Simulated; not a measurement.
# ZrSeS: further runs on a relaxed guess, part 2 of 2

The task, for ZrSeS: compute bands, density of states and charges, tighten the relaxation, test it by its phonons and locate the band edges and the effective masses.

DFT PBE, scalar-relativistic, plane waves, PAW. The steps go on from the part before.

**5. Phonons on a q mesh**

input.yaml reads:

```yaml
crystal:
  lattice:
    - [3.6398561437, -3.102e-07, 0.0]
    - [-1.8199278032, 3.1522080417, 0.0]
    - [0.0, 0.0, 31.02952216]
  atoms:
    - { symbol: Zr, position: [0.0, 0.0, 0.2863666719] }
    - { symbol: Se, position: [0.3333333333, 0.6666666667, 0.3428751096] }
    - { symbol: S, position: [0.3333333333, 0.6666666667, 0.2379968391] }
  periodic: [true, true, false]
basis:
  ecutwfc: 420
kpoints:
  mp_grid: { grid: [12, 12, 1] }
hamiltonian:
  xc: pbe
scf:
  occupations: { method: fixed }
output:
  eigenvalues: true
phonons:
  method: dfpt
  eigenvectors: true
  qmesh: [3, 3, 1]
  temperatures: { t_max: 1000, t_step: 100 }
  qpath:
    path:
      - [[0.0, 0.0, 0.0], [0.5, 0.0, 0.0], [0.33333333, 0.33333333, 0.0], [0.0, 0.0, 0.0], [0.0, 0.0, 0.5], [0.5, 0.0, 0.5], [0.33333333, 0.33333333, 0.5], [0.0, 0.0, 0.5]]
      - [[0.5, 0.0, 0.5], [0.5, 0.0, 0.0]]
      - [[0.33333333, 0.33333333, 0.5], [0.33333333, 0.33333333, 0.0]]
    npoints: 8
```

On the command line:

```
dft run input.yaml --threads 1 --pin off --max-ram 2048MiB --backend cpu --events-out ev --progress --plain --runs-dir out
```

Log:

```text
Warning: RAYON_NUM_THREADS=1 ignored (pool sized by the plan → 1); use --threads N
Engine: dft, aarch64-unknown-linux-gnu
Pseudopotentials: kind: paw
Pseudopotential: Zr, paw, valence charge 12, recommended cutoff 420 eV (normal), Zr.paw
Pseudopotential: Se, paw, valence charge 16, recommended cutoff 420 eV (normal), Se.paw
Pseudopotential: S, paw, valence charge 6, recommended cutoff 420 eV (normal), S.paw
Functional definition: PBE
  parameter kappa = 0.804
  parameter beta = 0.06672455060314922
  exchange = pbe_x(kappa = kappa, mu = beta*pi^2/3)
  correlation = pbe_c(beta = beta)
Crystal: 3 atoms, lattice volume = 356.020 Å³
Basis set: ecut = 420 eV, 6835 PW (Γ), exchange–correlation on 50×50×432 points (8 copies of the dense FFT grid, shifted against one another)
Bands: 21, of which v1, the nominal top of the filled ones, is band 17 counted from 1 (16 counted from 0)
Symmetry: 6 space group operations
k-points: 19 of 144 (time reversal used)
Non-local potential: Zr, projectors of the file, l = 0: 3, l = 1: 2, l = 2: 2, l = 3: 2
Non-local potential: Se, projectors of the file, l = 0: 2, l = 1: 2, l = 2: 3, l = 3: 1
Non-local potential: S, projectors of the file, l = 0: 2, l = 1: 2, l = 2: 2
PAW form: soft (Blöchl's): semilocal exchange-correlation on the pseudo side does not see the compensation charge
PAW one-centre angular grid: Zr, 590 points (default); XC on 64 Gauss nodes
PAW one-centre angular grid: Se, 590 points (default); XC on 64 Gauss nodes
PAW one-centre angular grid: S, 110 points (default); XC on 64 Gauss nodes
Initial density: superposition of atomic densities (neutral atoms: chi_scale 0, normalization atom), corrected by the library's trained network
Initial wavefunctions: pseudopotential atomic-orbital guess
Functional: x = pbe(κ = 0.804, μ = 0.2195149727645171), c = pbe(β = 0.06672455060314922)
SCF iter   1: F=—  HF=-10558.870664 eV  |F-HF|=—  |Δ(HF+E_count)|=         —  Δρ=2.23e-3  dr2=7.51e-2  ethr=1.77e-3  ⟨swp⟩=7.2  Hψ=2074  notcnv=0  defer=30
preconditioner: auto → Resta (q_TF=auto, 1.845 Å⁻¹)  ε∞=2.1  [insulator: Δε(μ)=1.004 eV  Ē_g=7.527 eV  n_scr=18 (ndim 8)  ℏωp=7.9 eV  f_vac=0.774  ε∞_Penn≈2.1  vacuum switching on, ρ_ref=4.1e-3 e/Å³]
SCF iter   2: F=—  HF=-10558.890615 eV  |F-HF|=—  |Δ(HF+E_count)|=   2.00e-2  Δρ=2.78e-3  dr2=2.52e-1  ethr=2.21e-4  ⟨swp⟩=4.1  Hψ=867  notcnv=0  defer=38  recentre
SCF iter   3: F=—  HF=-10558.869022 eV  |F-HF|=—  |Δ(HF+E_count)|=   2.16e-2  Δρ=1.34e-3  dr2=1.18e-2  ethr=2.21e-4  ⟨swp⟩=3.3  Hψ=612  notcnv=0  defer=38
SCF iter   4: F=—  HF=-10558.871897 eV  |F-HF|=—  |Δ(HF+E_count)|=   2.87e-3  Δρ=5.50e-4  dr2=2.58e-3  ethr=3.47e-5  ⟨swp⟩=3.1  Hψ=746  notcnv=0  defer=37
SCF iter   5: F=—  HF=-10558.872245 eV  |F-HF|=—  |Δ(HF+E_count)|=   3.48e-4  Δρ=1.46e-4  dr2=1.61e-4  ethr=7.58e-6  ⟨swp⟩=3.2  Hψ=706  notcnv=0  defer=38
SCF iter   6: F=—  HF=-10558.872227 eV  |F-HF|=—  |Δ(HF+E_count)|=   1.74e-5  Δρ=5.36e-5  dr2=9.13e-6  ethr=4.73e-7  ⟨swp⟩=3.7  Hψ=849  notcnv=0  defer=37
SCF iter   7: F=—  HF=-10558.872242 eV  |F-HF|=—  |Δ(HF+E_count)|=   1.44e-5  Δρ=1.65e-5  dr2=1.32e-6  ethr=2.68e-8  ⟨swp⟩=3.7  Hψ=917  notcnv=0  defer=36
SCF iter   8: F=—  HF=-10558.872320 eV  |F-HF|=—  |Δ(HF+E_count)|=   7.87e-5  Δρ=5.67e-6  dr2=2.87e-7  ethr=3.87e-9  ⟨swp⟩=2.4  Hψ=750  notcnv=0  defer=36
SCF iter   9: F=—  HF=-10558.872320 eV  |F-HF|=—  |Δ(HF+E_count)|=   5.97e-8  Δρ=1.47e-6  dr2=4.92e-9  ethr=8.43e-10  ⟨swp⟩=3.0  Hψ=646  notcnv=0  defer=36
SCF iter  10: F=—  HF=-10558.872320 eV  |F-HF|=—  |Δ(HF+E_count)|=   1.81e-8  Δρ=3.53e-7  dr2=3.97e-10  ethr=1.45e-11  ⟨swp⟩=4.1  Hψ=1027  notcnv=0  defer=36
SCF iter  11: F=—  HF=-10558.872320 eV  |F-HF|=—  |Δ(HF+E_count)|=   2.88e-9  Δρ=1.67e-7  dr2=6.19e-10  ethr=1.17e-12  ⟨swp⟩=2.8  Hψ=781  notcnv=0  defer=36
SCF iter  12: F=—  HF=-10558.872320 eV  |F-HF|=—  |Δ(HF+E_count)|=  1.58e-10  Δρ=7.82e-8  dr2=2.24e-10  ethr=1.17e-12  ⟨swp⟩=2.9  Hψ=547  notcnv=0  defer=36
SCF iter  13: F=—  HF=-10558.872320 eV  |F-HF|=—  |Δ(HF+E_count)|=  1.24e-10  Δρ=4.01e-8  dr2=2.16e-11  ethr=1.00e-12  ⟨swp⟩=2.1  Hψ=517  notcnv=0  defer=36
SCF iter  14: F=-10558.872320 eV  HF=-10558.872320 eV  |F-HF|=7.64e-11  |Δ(HF+E_count)|=  1.27e-11  Δρ=1.12e-8  dr2=8.53e-13  ethr=1.00e-12  ⟨swp⟩=16.5  Hψ=2951  notcnv=0
SCF 1 converged in 14 iterations: F = -10558.872320 eV  dr2 = 8.53e-13
NSCF: frozen V_eff on 19 k-points
NSCF: frozen V_eff on 43 k-points
DFPT response loops at q = (0, 0, 0) (fractional): preconditioner auto → none (the input reference at scf.mixing.eps_inf says where Resta's filter doesn't serve); β = 0.50; Broyden in place of MSR1
NSCF: frozen V_eff on 156 k-points
DFPT response loops at q = (0, 0.3333333333333333, 0) (fractional): mixed as the last ones told, above
phonons.qmesh, q = [0.0000, 0.3333, 0.0000]: its response loops start from zero, take more passes and end by a threshold: the memory limit or budget leaves too little room for the subspace of the ground state's own states beside the solves, or none could be made (phonons.method)
```

Run time: 9.6 min. Hardware: 1 thread of Arm Neoverse V2, shared host.

It was stopped at the time limit.

**6. Zone-centre modes**

Edit input.yaml of step 5 so:

```diff
@@ -23,9 +23 @@
   eigenvectors: true
-  qmesh: [3, 3, 1]
-  temperatures: { t_max: 1000, t_step: 100 }
-  qpath:
-    path:
-      - [[0.0, 0.0, 0.0], [0.5, 0.0, 0.0], [0.33333333, 0.33333333, 0.0], [0.0, 0.0, 0.0], [0.0, 0.0, 0.5], [0.5, 0.0, 0.5], [0.33333333, 0.33333333, 0.5], [0.0, 0.0, 0.5]]
-      - [[0.5, 0.0, 0.5], [0.5, 0.0, 0.0]]
-      - [[0.33333333, 0.33333333, 0.5], [0.33333333, 0.33333333, 0.0]]
-    npoints: 8
```

On the command line:

```
dft run input.yaml --threads 1 --pin off --max-ram 2048MiB --backend cpu --events-out ev --progress --plain --runs-dir out
```

Log:

```text
Warning: RAYON_NUM_THREADS=1 ignored (pool sized by the plan → 1); use --threads N
[... 10 set-up lines as earlier in the session ...]
Crystal: 3 atoms, lattice volume = 356.020 Å³
Basis set: ecut = 420 eV, 6835 PW (Γ), exchange–correlation on 50×50×432 points (8 copies of the dense FFT grid, shifted against one another)
Bands: 21, of which v1, the nominal top of the filled ones, is band 17 counted from 1 (16 counted from 0)
[... 1 set-up line as earlier in the session ...]
k-points: 43 of 144 (irreducible under 2 space group operations, time reversal used)
[... 10 set-up lines as earlier in the session ...]
SCF iter   1: F=—  HF=-10558.870361 eV  |F-HF|=—  |Δ(HF+E_count)|=         —  Δρ=2.23e-3  dr2=7.52e-2  ethr=1.77e-3  ⟨swp⟩=7.2  Hψ=4644  notcnv=0  defer=71
preconditioner: auto → Resta (q_TF=auto, 1.845 Å⁻¹)  ε∞=2.1  [insulator: Δε(μ)=1.004 eV  Ē_g=7.527 eV  n_scr=18 (ndim 8)  ℏωp=7.9 eV  f_vac=0.774  ε∞_Penn≈2.1  vacuum switching on, ρ_ref=4.1e-3 e/Å³]
SCF iter   2: F=—  HF=-10558.890668 eV  |F-HF|=—  |Δ(HF+E_count)|=   2.03e-2  Δρ=2.79e-3  dr2=2.52e-1  ethr=2.21e-4  ⟨swp⟩=4.2  Hψ=2013  notcnv=0  defer=86  recentre
SCF iter   3: F=—  HF=-10558.869004 eV  |F-HF|=—  |Δ(HF+E_count)|=   2.17e-2  Δρ=1.34e-3  dr2=1.18e-2  ethr=2.21e-4  ⟨swp⟩=3.3  Hψ=1370  notcnv=0  defer=86
SCF iter   4: F=—  HF=-10558.871925 eV  |F-HF|=—  |Δ(HF+E_count)|=   2.92e-3  Δρ=5.60e-4  dr2=2.77e-3  ethr=3.47e-5  ⟨swp⟩=3.1  Hψ=1682  notcnv=0  defer=85
SCF iter   5: F=—  HF=-10558.872255 eV  |F-HF|=—  |Δ(HF+E_count)|=   3.30e-4  Δρ=1.49e-4  dr2=1.75e-4  ethr=8.14e-6  ⟨swp⟩=3.1  Hψ=1593  notcnv=0  defer=86
SCF iter   6: F=—  HF=-10558.872229 eV  |F-HF|=—  |Δ(HF+E_count)|=   2.64e-5  Δρ=5.70e-5  dr2=1.10e-5  ethr=5.15e-7  ⟨swp⟩=3.6  Hψ=1939  notcnv=0  defer=85
SCF iter   7: F=—  HF=-10558.872239 eV  |F-HF|=—  |Δ(HF+E_count)|=   1.03e-5  Δρ=1.68e-5  dr2=1.34e-6  ethr=3.25e-8  ⟨swp⟩=3.8  Hψ=2046  notcnv=0  defer=85
SCF iter   8: F=—  HF=-10558.872320 eV  |F-HF|=—  |Δ(HF+E_count)|=   8.14e-5  Δρ=5.73e-6  dr2=2.99e-7  ethr=3.95e-9  ⟨swp⟩=2.7  Hψ=1812  notcnv=0  defer=84
SCF iter   9: F=—  HF=-10558.872320 eV  |F-HF|=—  |Δ(HF+E_count)|=   6.48e-8  Δρ=1.50e-6  dr2=6.02e-9  ethr=8.80e-10  ⟨swp⟩=3.0  Hψ=1435  notcnv=0  defer=82
SCF iter  10: F=—  HF=-10558.872320 eV  |F-HF|=—  |Δ(HF+E_count)|=   1.68e-8  Δρ=3.75e-7  dr2=4.63e-10  ethr=1.77e-11  ⟨swp⟩=3.6  Hψ=2218  notcnv=0  defer=82
SCF iter  11: F=—  HF=-10558.872320 eV  |F-HF|=—  |Δ(HF+E_count)|=   2.17e-9  Δρ=2.08e-7  dr2=1.07e-9  ethr=1.00e-12  ⟨swp⟩=19.3  Hψ=8333  notcnv=0
SCF iter  12: F=—  HF=-10558.872320 eV  |F-HF|=—  |Δ(HF+E_count)|=  1.38e-10  Δρ=1.05e-7  dr2=3.99e-10  ethr=1.36e-12  ⟨swp⟩=2.0  Hψ=1092  notcnv=0
SCF iter  13: F=-10558.872320 eV  HF=-10558.872320 eV  |F-HF|=1.46e-11  |Δ(HF+E_count)|=  1.15e-10  Δρ=3.99e-8  dr2=2.03e-11  ethr=1.00e-12  ⟨swp⟩=7.3  Hψ=5375  notcnv=0
SCF 1 converged in 13 iterations: F = -10558.872320 eV  dr2 = 2.03e-11
DFPT response loops at Γ: preconditioner auto → none (the input reference at scf.mixing.eps_inf says where Resta's filter doesn't serve); β = 0.50; Broyden in place of MSR1
```

Run time: 3.2 min. Hardware: 1 thread of Arm Neoverse V2, shared host.

Time ran out before the run ended; nothing from it is used below.

**7. Band edges anywhere in the zone**

input.yaml reads:

```yaml
crystal:
  lattice:
    - [3.6398959743, -3.102e-07, 0.0]
    - [-1.8199477185, 3.1522425359, 0.0]
    - [0.0, 0.0, 31.02952216]
  atoms:
    - { symbol: Zr, position: [0.0, 0.0, 0.2863669785] }
    - { symbol: Se, position: [0.3333333333, 0.6666666667, 0.3428776969] }
    - { symbol: S, position: [0.3333333333, 0.6666666667, 0.2379939452] }
basis:
  ecutwfc: 420
kpoints:
  mp_grid: { grid: [12, 12, 1] }
  band_path: { path: [VBM, CBM], npoints: 2 }
hamiltonian:
  xc: pbe
scf:
  occupations: { method: gaussian, width: 0.02 }
output:
  forces: false
  stress: false
  eigenvalues: true
checkpoint:
  read: start.run
  write: ck
  compress: false
  write_wavefunctions: false
  write_every: 100000
```

On the command line:

```
dft run input.yaml --threads 1 --pin off --max-ram 2048MiB --backend cpu --events-out ev --progress --plain --runs-dir out
```

Log:

```text
Error: checkpoint.read: <dir> was produced by a different calculation or on another build or machine — 1 mismatch(es) this run refuses; fix the input where a key sets what differs; a run that converges its own density can drop the seed; a resumed run is run again into a new directory:
  1. which lattice vectors repeat differs (saved: a slab whose third vector does not repeat, current: a crystal): the saved density was converged under other Coulomb terms
```

Wall time 0.11 s (1 thread of Arm Neoverse V2, shared host); peak memory 0.11 GiB.

start.run is the saved state of the run that this one goes on from.

The program refused the input.

**8. Summary of results**

What follows sums up all 2 parts.

| quantity | value |
| --- | --- |
| gap | 0.90 eV, indirect on the path |
| Bader charges | Zr +1.90, Se -0.88, S -1.02 e |

**Reading.** It has a gap of 0.90 eV, with the valence top between K and Γ and the conduction bottom between Γ and M on the path. Of the projected weight, the top eV of the valence band is Se 4p (58 %) and S 3p (24 %), and the lowest eV of the conduction band Zr 4d (80 %). By Bader's charges (1.9 e at most) the bonding is polar.
